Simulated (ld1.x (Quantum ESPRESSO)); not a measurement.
# Pseudopotential generation for Ni: PAW, PBEsol

Do these settings give a usable potential? It is generated, then checked for transferability, scattering, ghosts and hardness.

Program: ld1.x (Quantum ESPRESSO) 7.5. Reference atom: PBEsol, scalar-relativistic, spherical and spin-unpolarised. All values are calculated.

## 1. Starting point

The settings as typed:

```json
{
 "element": "nickel (Ni, Z = 28)",
 "type": "PAW",
 "frozen core": "[Ne]",
 "valence charge": "18",
 "reference configuration": "3s2 3p6 3d8 4s2 4p0",
 "partial waves": "3s (bound): rcut 1.00, rcutus 1.15 bohr; 4s (bound): rcut 1.00, rcutus 1.15 bohr; 3p (bound): rcut 1.10, rcutus 1.30 bohr; 4p (bound, empty): rcut 1.10, rcutus 1.30 bohr; 3d (bound): rcut 1.10, rcutus 1.45 bohr; 3d channel at -0.05 Ry: rcut 1.10, rcutus 1.45 bohr",
 "local potential": "all-electron potential smoothed inside 0.95 bohr (lloc = -1)",
 "core correction": "Bessel-smoothed model core inside 1.20 bohr",
 "augmentation charge": "BG, radius 1.10 bohr"
}
```

The outer shells as boxes (Hund's rule for the drawing; the calculation is spin-unpolarised):

```
[Ne] core
3s [↑↓]
3p [↑↓][↑↓][↑↓]
3d [↑↓][↑↓][↑↓][↑ ][↑ ]
4s [↑↓]
4p [  ][  ][  ]
```

## 2. Generating the potential

Input file Ni.in:

```
 &input
   title='Ni', zed=28., rel=1, dft='PBESOL', iswitch=3,
   config='[Ar] 3d8 4s2 4p0',
   nld=3, rlderiv=1.60, eminld=-10.0, emaxld=5.0, deld=0.04
 /
 &inputp
   pseudotype=3, lpaw=.true., tm=.true., lloc=-1, rcloc=0.95,
   nlcc=.true., new_core_ps=.true., rcore=1.20,
   which_augfun='BG', rmatch_augfun=1.10,
   file_pseudopw='Ni.UPF', file_wfcaegen='ae.wfc', file_wfcncgen='nc.wfc', file_beta='beta', file_chi='chi', file_wfcusgen='us.wfc'
 /
6
3S  1  0   2.00   0.00  1.00  1.15  0.0
4S  2  0   2.00   0.00  1.00  1.15  0.0
3P  2  1   6.00   0.00  1.10  1.30  0.0
4P  3  1   0.00   0.00  1.10  1.30  0.0
3D  3  2   8.00   0.00  1.10  1.45  0.0
3D  3  2   0.00  -0.05  1.10  1.45  0.0
 &test
   configts(1)='3s2 3p6 3d8 4s2 4p0'
 /
```

On the command line:

```
$ ld1.x < Ni.in > Ni.out
```

The output, Ni.out (without the banner and most projector matrices):

```text
     Program LD1 v.7.5
     --------------------------- All-electron run ----------------------------

     Ni
     scalar relativistic calculation

     atomic number is 28.00
     dft =PBESOL   lsd =0 sic =0 latt =0  beta=0.20 tr2=1.0E-14
     Exchange-correlation= PBESOL
                           (   1   4  10   8   0   0   0)
     mesh =1195 r(mesh) =  98.77016 a.u. xmin = -7.00 dx = 0.01250
     1 Ry =  13.60569312 eV, c = 137.03599908

     n l     nl                  e(Ry)          e(Ha)          e(eV)
     1 0     1S 1( 2.00)      -603.0081      -301.5041     -8204.3437
     2 0     2S 1( 2.00)       -72.0919       -36.0459      -980.8602
     2 1     2P 1( 6.00)       -62.0452       -31.0226      -844.1684
     3 0     3S 1( 2.00)        -8.1420        -4.0710      -110.7772
     3 1     3P 1( 6.00)        -5.2371        -2.6186       -71.2545
     3 2     3D 1( 8.00)        -0.6542        -0.3271        -8.9004
     4 0     4S 1( 2.00)        -0.4162        -0.2081        -5.6621
     4 1     4P 1( 0.00)        -0.0876        -0.0438        -1.1922

     final scf error:  5.0E-15 reached in  39 iterations

     Etot =   -3038.473244 Ry,   -1519.236622 Ha,  -41340.534516 eV

     Ekin =    3080.334450 Ry,    1540.167225 Ha,   41910.085242 eV
     Encl =   -7295.645835 Ry,   -3647.822917 Ha,  -99262.318363 eV
     Eh   =    1300.641018 Ry,     650.320509 Ha,   17696.122551 eV
     Exc  =    -123.802877 Ry,     -61.901438 Ha,   -1684.423945 eV

     normalization and overlap integrals

     s(1S/1S) =  1.000000  <r> =   0.0541  <r2> =    0.0039  r(max) =   0.0353
     s(2S/2S) =  1.000000  <r> =   0.2451  <r2> =    0.0709  r(max) =   0.2055
     s(2P/2P) =  1.000000  <r> =   0.2154  <r2> =    0.0570  r(max) =   0.1641
     s(3S/3S) =  1.000000  <r> =   0.7406  <r2> =    0.6339  r(max) =   0.6410
     s(3P/3P) =  1.000000  <r> =   0.7790  <r2> =    0.7171  r(max) =   0.6491
     s(3D/3D) =  1.000000  <r> =   1.0113  <r2> =    1.3894  r(max) =   0.6252
     s(4S/4S) =  1.000000  <r> =   2.7945  <r2> =    9.1358  r(max) =   2.2374
     s(4P/4P) =  1.000000  <r> =   4.3319  <r2> =   22.9842  r(max) =   3.1355

     ------------------------ End of All-electron run ------------------------

     --------------------- Generating PAW atomic setup --------------------

      Generating local potential from pseudized AE potential:
      Matching radius rcloc =   0.9500

      Local pseudo, rcloc= 0.944 Estimated cut-off energy=    27.84 Ry

      Computing core charge for nlcc:

       r > 1.21 : true rho core
      Core charge pseudized with two Bessel functions
      Integrated core pseudo-charge :   0.00
      Wfc-us  3S rcutus= 1.153  Estimated cut-off energy=    40.06 Ry
      Wfc-us  4S rcutus= 1.153  Estimated cut-off energy=    80.29 Ry
      Wfc-us  3P rcutus= 1.307  Estimated cut-off energy=    49.43 Ry
      Wfc-us  4P rcutus= 1.307  Estimated cut-off energy=    92.55 Ry
      Wfc-us  3D rcutus= 1.445  Estimated cut-off energy=    55.78 Ry
      Wfc-us  3D rcutus= 1.445  Estimated cut-off energy=    62.96 Ry

     Required augmentation: BG   radius:    1.100000
     Message from routine us2paw:
     WARNING: using Bloechl style augmentation functions is not a good idea, as analytical overlap are not implemented in pwscf: use BESSEL or GAUSS instead.
     Message from routine us2paw:
     WARNING: using Bloechl style augmentation functions is not a good idea, as analytical overlap are not implemented in pwscf: use BESSEL or GAUSS instead.
     Message from routine us2paw:
     WARNING: using Bloechl style augmentation functions is not a good idea, as analytical overlap are not implemented in pwscf: use BESSEL or GAUSS instead.
     Message from routine us2paw:
     WARNING: using Bloechl style augmentation functions is not a good idea, as analytical overlap are not implemented in pwscf: use BESSEL or GAUSS instead.
     [... 1 repeated line left out ...]
     WARNING: using Bloechl style augmentation functions is not a good idea, as analytical overlap are not implemented in pwscf: use BESSEL or GAUSS instead.
     [... 1 repeated line left out ...]
     WARNING: using Bloechl style augmentation functions is not a good idea, as analytical overlap are not implemented in pwscf: use BESSEL or GAUSS instead.
     [... 1 repeated line left out ...]
     WARNING: using Bloechl style augmentation functions is not a good idea, as analytical overlap are not implemented in pwscf: use BESSEL or GAUSS instead.
     [... 1 repeated line left out ...]
     WARNING: using Bloechl style augmentation functions is not a good idea, as analytical overlap are not implemented in pwscf: use BESSEL or GAUSS instead.
     [... 1 repeated line left out ...]
     WARNING: using Bloechl style augmentation functions is not a good idea, as analytical overlap are not implemented in pwscf: use BESSEL or GAUSS instead.
     [... 1 repeated line left out ...]
     WARNING: using Bloechl style augmentation functions is not a good idea, as analytical overlap are not implemented in pwscf: use BESSEL or GAUSS instead.
     [... 1 repeated line left out ...]
     WARNING: using Bloechl style augmentation functions is not a good idea, as analytical overlap are not implemented in pwscf: use BESSEL or GAUSS instead.
     [... 1 repeated line left out ...]
     WARNING: using Bloechl style augmentation functions is not a good idea, as analytical overlap are not implemented in pwscf: use BESSEL or GAUSS instead.
     [... 1 repeated line left out ...]
     WARNING: using Bloechl style augmentation functions is not a good idea, as analytical overlap are not implemented in pwscf: use BESSEL or GAUSS instead.
     [... 1 repeated line left out ...]
     WARNING: using Bloechl style augmentation functions is not a good idea, as analytical overlap are not implemented in pwscf: use BESSEL or GAUSS instead.
     [... 1 repeated line left out ...]
     WARNING: using Bloechl style augmentation functions is not a good idea, as analytical overlap are not implemented in pwscf: use BESSEL or GAUSS instead.
     [... 1 repeated line left out ...]
     WARNING: using Bloechl style augmentation functions is not a good idea, as analytical overlap are not implemented in pwscf: use BESSEL or GAUSS instead.
     [... 1 repeated line left out ...]
     WARNING: using Bloechl style augmentation functions is not a good idea, as analytical overlap are not implemented in pwscf: use BESSEL or GAUSS instead.
     [... 1 repeated line left out ...]
     WARNING: using Bloechl style augmentation functions is not a good idea, as analytical overlap are not implemented in pwscf: use BESSEL or GAUSS instead.
     [... 1 repeated line left out ...]
     WARNING: using Bloechl style augmentation functions is not a good idea, as analytical overlap are not implemented in pwscf: use BESSEL or GAUSS instead.
     [... 1 repeated line left out ...]
     WARNING: using Bloechl style augmentation functions is not a good idea, as analytical overlap are not implemented in pwscf: use BESSEL or GAUSS instead.
     [... 1 repeated line left out ...]
     WARNING: using Bloechl style augmentation functions is not a good idea, as analytical overlap are not implemented in pwscf: use BESSEL or GAUSS instead.
     [... 1 repeated line left out ...]
     WARNING: using Bloechl style augmentation functions is not a good idea, as analytical overlap are not implemented in pwscf: use BESSEL or GAUSS instead.
     [... 1 repeated line left out ...]
     WARNING: using Bloechl style augmentation functions is not a good idea, as analytical overlap are not implemented in pwscf: use BESSEL or GAUSS instead.
     [... 1 repeated line left out ...]
     WARNING: using Bloechl style augmentation functions is not a good idea, as analytical overlap are not implemented in pwscf: use BESSEL or GAUSS instead.
     [... 1 repeated line left out ...]
     WARNING: using Bloechl style augmentation functions is not a good idea, as analytical overlap are not implemented in pwscf: use BESSEL or GAUSS instead.
     [... 1 repeated line left out ...]
     WARNING: using Bloechl style augmentation functions is not a good idea, as analytical overlap are not implemented in pwscf: use BESSEL or GAUSS instead.
     Gaussians generated with zeta:    25.571410

     Estimated PAW energy = -426.014900 Ryd

     The PAW screened D coefficients
    13.05868     4.87711     0.00000     0.00000     0.00000     0.00000
     4.87711     1.60786     0.00000     0.00000     0.00000     0.00000
     0.00000     0.00000    -1.55865     0.59721     0.00000     0.00000
     0.00000     0.00000     0.59721     0.10208     0.00000     0.00000
     0.00000     0.00000     0.00000     0.00000    -1.30372    -0.68579
     0.00000     0.00000     0.00000     0.00000    -0.68579    -0.35273

     The PAW descreened D coefficients (US)
    -2.37958    -2.80900     0.00000     0.00000     0.00000     0.00000
    -2.80900    -1.54432     0.00000     0.00000     0.00000     0.00000
     0.00000     0.00000    16.62126    -1.75441     0.00000     0.00000
     0.00000     0.00000    -1.75441    -1.74997     0.00000     0.00000
     0.00000     0.00000     0.00000     0.00000    24.95203    15.00566
     0.00000     0.00000     0.00000     0.00000    15.00566     9.02906

     ------------------- End of pseudopotential generation -------------------

     [... the all-electron block is printed once more ...]


     Computing logarithmic derivative in   1.60651
     Computing logarithmic derivative in   1.60651
     Computing the partial wave expansion
     R is outside the sphere for l=    0 j= 0.00
     R is outside the sphere for l=    0 j= 0.00
     R is outside the sphere for l=    1 j= 0.00
     R is outside the sphere for l=    1 j= 0.00
     R is outside the sphere for l=    2 j= 0.00
     R is outside the sphere for l=    2 j= 0.00

     ---------------------- Testing the pseudopotential ----------------------

     Ni
     scalar relativistic calculation

     atomic number is 28.00   valence charge is 18.00
     dft = SLA  PW   PSX  PSC   lsd =0 sic =0 latt =0  beta=0.20 tr2=1.0E-14
     mesh =1195 r(mesh) =  98.77016 xmin = -7.00 dx = 0.01250

     n l     nl             e AE (Ry)        e PS (Ry)    De AE-PS (Ry)
     1 0     3S   1( 2.00)       -8.14198       -8.14195       -0.00003
     2 1     3P   1( 6.00)       -5.23711       -5.23706       -0.00004
     3 2     3D   1( 8.00)       -0.65417       -0.65413       -0.00004
     2 0     4S   1( 2.00)       -0.41616       -0.41615       -0.00001
     3 1     4P   1( 0.00)       -0.08762       -0.08762       -0.00000

     eps = 6.1E-15  iter = 12

     Etot =   -3038.473244 Ry,   -1519.236622 Ha,  -41340.534516 eV
     Etotps =  -426.014877 Ry,    -213.007439 Ha,   -5796.227689 eV

     Ekin =     380.519292 Ry,     190.259646 Ha,    5177.228716 eV
     Encl =    -979.093424 Ry,    -489.546712 Ha,  -13321.244661 eV
     Ehrt =     296.362351 Ry,     148.181175 Ha,    4032.215197 eV
     Ecxc =    -123.803097 Ry,     -61.901548 Ha,   -1684.426941 eV
     (Ecc =      -0.000354 Ry,      -0.000177 Ha,      -0.004818 eV)

     ---------------------- End of pseudopotential test ----------------------
```

Run time: 4 s. Hardware: 1 thread of Intel Xeon Platinum 8259CL at 2.50GHz, shared host. This counts the later configuration tests of the new file too.

Partial waves on a coarse radial grid (AE all-electron, PS pseudo):

```
r (bohr)    3s AE   3s PS
   0.072  -0.0212  0.3001
   0.145  -0.6577  0.5889
   0.217  -0.5594  0.8447
   0.290  -0.0766  1.0625
   0.362   0.4471  1.2282
   0.435   0.8688  1.3414
   0.507   1.1359  1.3985
   0.580   1.2694  1.4042
   0.652   1.2970  1.3647
   0.725   1.2536  1.2881
   0.798   1.1663  1.1851
   0.870   1.0578  1.0684
   0.942   0.9409  0.9463
   1.015   0.8232  0.8251
   1.088   0.7118  0.7121
   1.160   0.6113  0.6113
   1.232   0.5211  0.5211
   1.305   0.4406  0.4406
   1.378   0.3708  0.3708
   1.450   0.3115  0.3115
   1.522   0.2608  0.2608
   1.595   0.2172  0.2172
   1.668   0.1805  0.1805
   1.740   0.1500  0.1500
   1.812   0.1245  0.1245
   1.885   0.1029  0.1029
```

[end of part 1 of 2]
